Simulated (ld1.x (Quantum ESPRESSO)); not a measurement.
**Pseudopotential generation for Cd: PAW, PBE**

Do these settings give a usable potential? It is generated, then checked for transferability, scattering, ghosts and hardness.

The numbers are computed with ld1.x (Quantum ESPRESSO) 7.5 (PBE, scalar-relativistic, spin-unpolarised reference atom).

## 1. The design

Typed settings, in words:

- element: cadmium (Cd, Z = 48)
- type: PAW
- frozen core: [Ar] 3d10
- valence charge: 20
- reference configuration: 4s2 4p6 4d10 5s1 5p0 (charge +1)
- partial waves: 4s (bound): rcut 1.15, rcutus 1.55 bohr; 5s (bound): rcut 1.15, rcutus 1.55 bohr; 4p (bound): rcut 1.60, rcutus 1.95 bohr; 5p (bound, empty): rcut 1.60, rcutus 1.95 bohr; 4d (bound): rcut 1.35, rcutus 2.24 bohr; 4d channel at 2.2 Ry: rcut 1.35, rcutus 2.24 bohr
- local potential: all-electron potential smoothed inside 1.60 bohr (lloc = -2)
- core correction: not asked for
- augmentation charge: GAUSS, radius 0.95 bohr

The outer shells as boxes (Hund's rule for the drawing; the calculation is spin-unpolarised):

```
[Ar] core
3d [↑↓][↑↓][↑↓][↑↓][↑↓]
4s [↑↓]
4p [↑↓][↑↓][↑↓]
4d [↑↓][↑↓][↑↓][↑↓][↑↓]
5s [↑ ]
5p [  ][  ][  ]
```

An earlier all-electron run gives the scale for the radii.

All-electron outer shells of the reference configuration (PBE, scalar-relativistic, ld1.x):

```json
{"shell": "3p", "level (eV)": "-610.05", "outermost node (bohr)": "0.14", "outermost maximum (bohr)": "0.32"}
{"shell": "3d", "level (eV)": "-402.41", "outermost node (bohr)": "–", "outermost maximum (bohr)": "0.27"}
{"shell": "4s", "level (eV)": "-114.75", "outermost node (bohr)": "0.43", "outermost maximum (bohr)": "0.79"}
{"shell": "4p", "level (eV)": "-75.82", "outermost node (bohr)": "0.43", "outermost maximum (bohr)": "0.84"}
{"shell": "4d", "level (eV)": "-20.51", "outermost node (bohr)": "0.42", "outermost maximum (bohr)": "0.98"}
{"shell": "5s", "level (eV)": "-13.06", "outermost node (bohr)": "1.06", "outermost maximum (bohr)": "2.23"}
{"shell": "5p", "level (eV)": "-7.37", "outermost node (bohr)": "1.19", "outermost maximum (bohr)": "2.83"}
```

## 2. Generation

Contents of Cd.in:

```
 &input
   title='Cd', zed=48., rel=1, dft='PBE', iswitch=3,
   config='[Kr] 4d10 5s1 5p0',
   nld=3, rlderiv=2.45, eminld=-10.0, emaxld=5.0, deld=0.04
 /
 &inputp
   pseudotype=3, lpaw=.true., tm=.true., lloc=-2, rcloc=1.60,
   nlcc=.false.,
   which_augfun='GAUSS', rmatch_augfun=0.95,
   file_pseudopw='Cd.UPF', file_wfcaegen='ae.wfc', file_wfcncgen='nc.wfc', file_beta='beta', file_chi='chi', file_wfcusgen='us.wfc'
 /
6
4S  1  0   2.00   0.00  1.15  1.55  0.0
5S  2  0   1.00   0.00  1.15  1.55  0.0
4P  2  1   6.00   0.00  1.60  1.95  0.0
5P  3  1   0.00   0.00  1.60  1.95  0.0
4D  3  2  10.00   0.00  1.35  2.24  0.0
4D  3  2   0.00   2.20  1.35  2.24  0.0
 &test
   configts(1)='4s2 4p6 4d10 5s1 5p0'
 /
```

Launch:

```bash
ld1.x < Cd.in > Cd.out
```

Output in Cd.out (without the banner and most projector matrices):

```text
     Program LD1 v.7.5
     --------------------------- All-electron run ----------------------------

     Cd
     scalar relativistic calculation

     atomic number is 48.00
     dft =PBE   lsd =0 sic =0 latt =0  beta=0.20 tr2=1.0E-14
     Exchange-correlation= PBE
                           (   1   4   3   4   0   0   0)
     mesh =1239 r(mesh) =  99.86297 a.u. xmin = -7.00 dx = 0.01250
     1 Ry =  13.60569312 eV, c = 137.03599908

     n l     nl                  e(Ry)          e(Ha)          e(eV)
     1 0     1S 1( 2.00)     -1950.2585      -975.1292    -26534.6180
     2 0     2S 1( 2.00)      -290.0848      -145.0424     -3946.8042
     2 1     2P 1( 6.00)      -260.3516      -130.1758     -3542.2635
     3 0     3S 1( 2.00)       -54.5908       -27.2954      -742.7459
     3 1     3P 1( 6.00)       -44.8376       -22.4188      -610.0466
     4 0     4S 1( 2.00)        -8.4343        -4.2171      -114.7540
     4 1     4P 1( 6.00)        -5.5727        -2.7863       -75.8198
     3 2     3D 1(10.00)       -29.5763       -14.7882      -402.4063
     4 2     4D 1(10.00)        -1.5075        -0.7537       -20.5100
     5 0     5S 1( 1.00)        -0.9597        -0.4799       -13.0579
     5 1     5P 1( 0.00)        -0.5420        -0.2710        -7.3746

     final scf error:  2.3E-15 reached in  28 iterations

     Etot =  -11188.632128 Ry,   -5594.316064 Ha, -152229.095197 eV

     Ekin =   11642.799731 Ry,    5821.399866 Ha,  158408.360233 eV
     Encl =  -27022.639846 Ry,  -13511.319923 Ha, -367661.745121 eV
     Eh   =    4499.395803 Ry,    2249.697901 Ha,   61217.398530 eV
     Exc  =    -308.187815 Ry,    -154.093908 Ha,   -4193.108839 eV

     normalization and overlap integrals

     s(1S/1S) =  1.000000  <r> =   0.0304  <r2> =    0.0012  r(max) =   0.0196
     s(2S/2S) =  1.000000  <r> =   0.1317  <r2> =    0.0204  r(max) =   0.1112
     s(2P/2P) =  1.000000  <r> =   0.1149  <r2> =    0.0161  r(max) =   0.0888
     s(3S/3S) =  1.000000  <r> =   0.3583  <r2> =    0.1468  r(max) =   0.3259
     s(3P/3P) =  1.000000  <r> =   0.3571  <r2> =    0.1480  r(max) =   0.3178
     s(4S/4S) =  1.000000  <r> =   0.8794  <r2> =    0.8761  r(max) =   0.7916
     s(4P/4P) =  1.000000  <r> =   0.9603  <r2> =    1.0567  r(max) =   0.8427
     s(3D/3D) =  1.000000  <r> =   0.3347  <r2> =    0.1333  r(max) =   0.2668
     s(4D/4D) =  1.000000  <r> =   1.2720  <r2> =    1.9586  r(max) =   0.9790
     s(5S/5S) =  1.000000  <r> =   2.6503  <r2> =    8.0032  r(max) =   2.2340
     s(5P/5P) =  1.000000  <r> =   3.4559  <r2> =   13.7146  r(max) =   2.8329

     ------------------------ End of All-electron run ------------------------

     --------------------- Generating PAW atomic setup --------------------

      Generating local potential from pseudized AE potential:
      Matching radius rcloc =   1.6000
      Enforcing V''(0)=0 (lloc=-2)

      Local pseudo, rcloc= 1.614 Estimated cut-off energy=    12.45 Ry

      Computing core charge for PAW:

       r > 0.57 : true rho core
       r < 0.57 : rho core = a sin(br)/r    a=  48.86  b=   4.73

      Integrated core pseudo-charge :   7.51
      Wfc-us  4S rcutus= 1.535  Estimated cut-off energy=    23.86 Ry
      Wfc-us  5S rcutus= 1.535  Estimated cut-off energy=    48.55 Ry
      Wfc-us  4P rcutus= 1.972  Estimated cut-off energy=    22.96 Ry
      Wfc-us  5P rcutus= 1.972  Estimated cut-off energy=    17.60 Ry
      Wfc-us  4D rcutus= 2.234  Estimated cut-off energy=    24.10 Ry
      Wfc-us  4D rcutus= 2.234  Estimated cut-off energy=    21.92 Ry

     Required augmentation: GAUSS   radius:    0.950000
     Message from routine us2paw:
     GAUSS augmentation functions are ususally harder than BESSEL; use BESSEL instead unless you have discontinuity in local potential

     Estimated PAW energy = -605.428334 Ryd

     The PAW screened D coefficients
    -2.10204     0.68334     0.00000     0.00000     0.00000     0.00000
     0.68334    -0.10172     0.00000     0.00000     0.00000     0.00000
     0.00000     0.00000    -4.77857    -0.60842     0.00000     0.00000
     0.00000     0.00000    -0.60842     0.11122     0.00000     0.00000
     0.00000     0.00000     0.00000     0.00000    -1.59703    -0.10868
     0.00000     0.00000     0.00000     0.00000    -0.10868     0.43120

     The PAW descreened D coefficients (US)
    -0.66327    -2.18532     0.00000     0.00000     0.00000     0.00000
    -2.18532    -2.29346     0.00000     0.00000     0.00000     0.00000
     0.00000     0.00000    11.22371     3.34372     0.00000     0.00000
     0.00000     0.00000     3.34372     0.50691     0.00000     0.00000
     0.00000     0.00000     0.00000     0.00000    13.57647     6.89914
     0.00000     0.00000     0.00000     0.00000     6.89914     2.23168

     ------------------- End of pseudopotential generation -------------------

     [... the all-electron block is printed once more ...]


     Computing logarithmic derivative in   2.45363
     Computing logarithmic derivative in   2.45363
     Computing the partial wave expansion
     R is outside the sphere for l=    0 j= 0.00
     R is outside the sphere for l=    0 j= 0.00
     R is outside the sphere for l=    1 j= 0.00
     R is outside the sphere for l=    1 j= 0.00
     R is outside the sphere for l=    2 j= 0.00
     R is outside the sphere for l=    2 j= 0.00

     ---------------------- Testing the pseudopotential ----------------------

     Cd
     scalar relativistic calculation

     atomic number is 48.00   valence charge is 20.00
     dft = SLA  PW   PBX  PBC   lsd =0 sic =0 latt =0  beta=0.20 tr2=1.0E-14
     mesh =1239 r(mesh) =  99.86297 xmin = -7.00 dx = 0.01250

     n l     nl             e AE (Ry)        e PS (Ry)    De AE-PS (Ry)
     1 0     4S   1( 2.00)       -8.43427       -8.43423       -0.00003
     2 1     4P   1( 6.00)       -5.57265       -5.57261       -0.00004
     3 2     4D   1(10.00)       -1.50745       -1.50742       -0.00003
     2 0     5S   1( 1.00)       -0.95974       -0.95973       -0.00001
     3 1     5P   1( 0.00)       -0.54202       -0.54201       -0.00001

     eps = 9.1E-16  iter =  6

     Etot =  -11188.632128 Ry,   -5594.316064 Ha, -152229.095197 eV
     Etotps =  -605.428323 Ry,    -302.714161 Ha,   -8237.271968 eV

     Ekin =     443.870818 Ry,     221.935409 Ha,    6039.170135 eV
     Encl =   -1019.765642 Ry,    -509.882821 Ha,  -13874.618377 eV
     Ehrt =     278.654441 Ry,     139.327221 Ha,    3791.286813 eV
     Ecxc =    -308.187940 Ry,    -154.093970 Ha,   -4193.110538 eV

     ---------------------- End of pseudopotential test ----------------------
```

Run time: 2.9 s. Hardware: 1 thread of Neoverse-N1, shared host. This counts the later configuration tests of the new file too.

All-electron and pseudo partial waves u(r) = r·R(r), from the program's wave files:

| r (bohr) | 4s AE | 4s PS | 5s AE | 5s PS |
| --- | --- | --- | --- | --- |
| 0.112 | 0.3700 | 0.3499 | 0.1103 | 0.2846 |
| 0.224 | -0.5854 | 0.6725 | -0.1779 | 0.5275 |
| 0.336 | -0.5318 | 0.9438 | -0.1458 | 0.6956 |
| 0.448 | 0.1450 | 1.1456 | 0.0717 | 0.7700 |
| 0.560 | 0.7736 | 1.2678 | 0.2518 | 0.7493 |
| 0.672 | 1.1359 | 1.3090 | 0.3220 | 0.6474 |
| 0.784 | 1.2494 | 1.2758 | 0.2920 | 0.4894 |
| 0.896 | 1.1983 | 1.1824 | 0.1960 | 0.3040 |
| 1.008 | 1.0618 | 1.0471 | 0.0672 | 0.1170 |
| 1.120 | 0.8952 | 0.8901 | -0.0705 | -0.0537 |
| 1.232 | 0.7298 | 0.7301 | -0.2023 | -0.1997 |
| 1.344 | 0.5813 | 0.5822 | -0.3204 | -0.3210 |
| 1.456 | 0.4553 | 0.4554 | -0.4213 | -0.4215 |
| 1.568 | 0.3522 | 0.3522 | -0.5042 | -0.5042 |
| 1.680 | 0.2698 | 0.2698 | -0.5698 | -0.5698 |
| 1.792 | 0.2052 | 0.2052 | -0.6194 | -0.6194 |
| 1.904 | 0.1551 | 0.1551 | -0.6548 | -0.6548 |
| 2.016 | 0.1167 | 0.1167 | -0.6780 | -0.6780 |
| 2.128 | 0.0875 | 0.0875 | -0.6905 | -0.6905 |
| 2.240 | 0.0654 | 0.0654 | -0.6942 | -0.6942 |
| 2.352 | 0.0487 | 0.0487 | -0.6904 | -0.6904 |
| 2.464 | 0.0362 | 0.0362 | -0.6805 | -0.6805 |
| 2.576 | 0.0269 | 0.0269 | -0.6658 | -0.6658 |
| 2.688 | 0.0199 | 0.0199 | -0.6472 | -0.6472 |
| 2.800 | 0.0147 | 0.0147 | -0.6256 | -0.6256 |
| 2.912 | 0.0109 | 0.0109 | -0.6018 | -0.6018 |

(Part 1 of 2 ends here.)
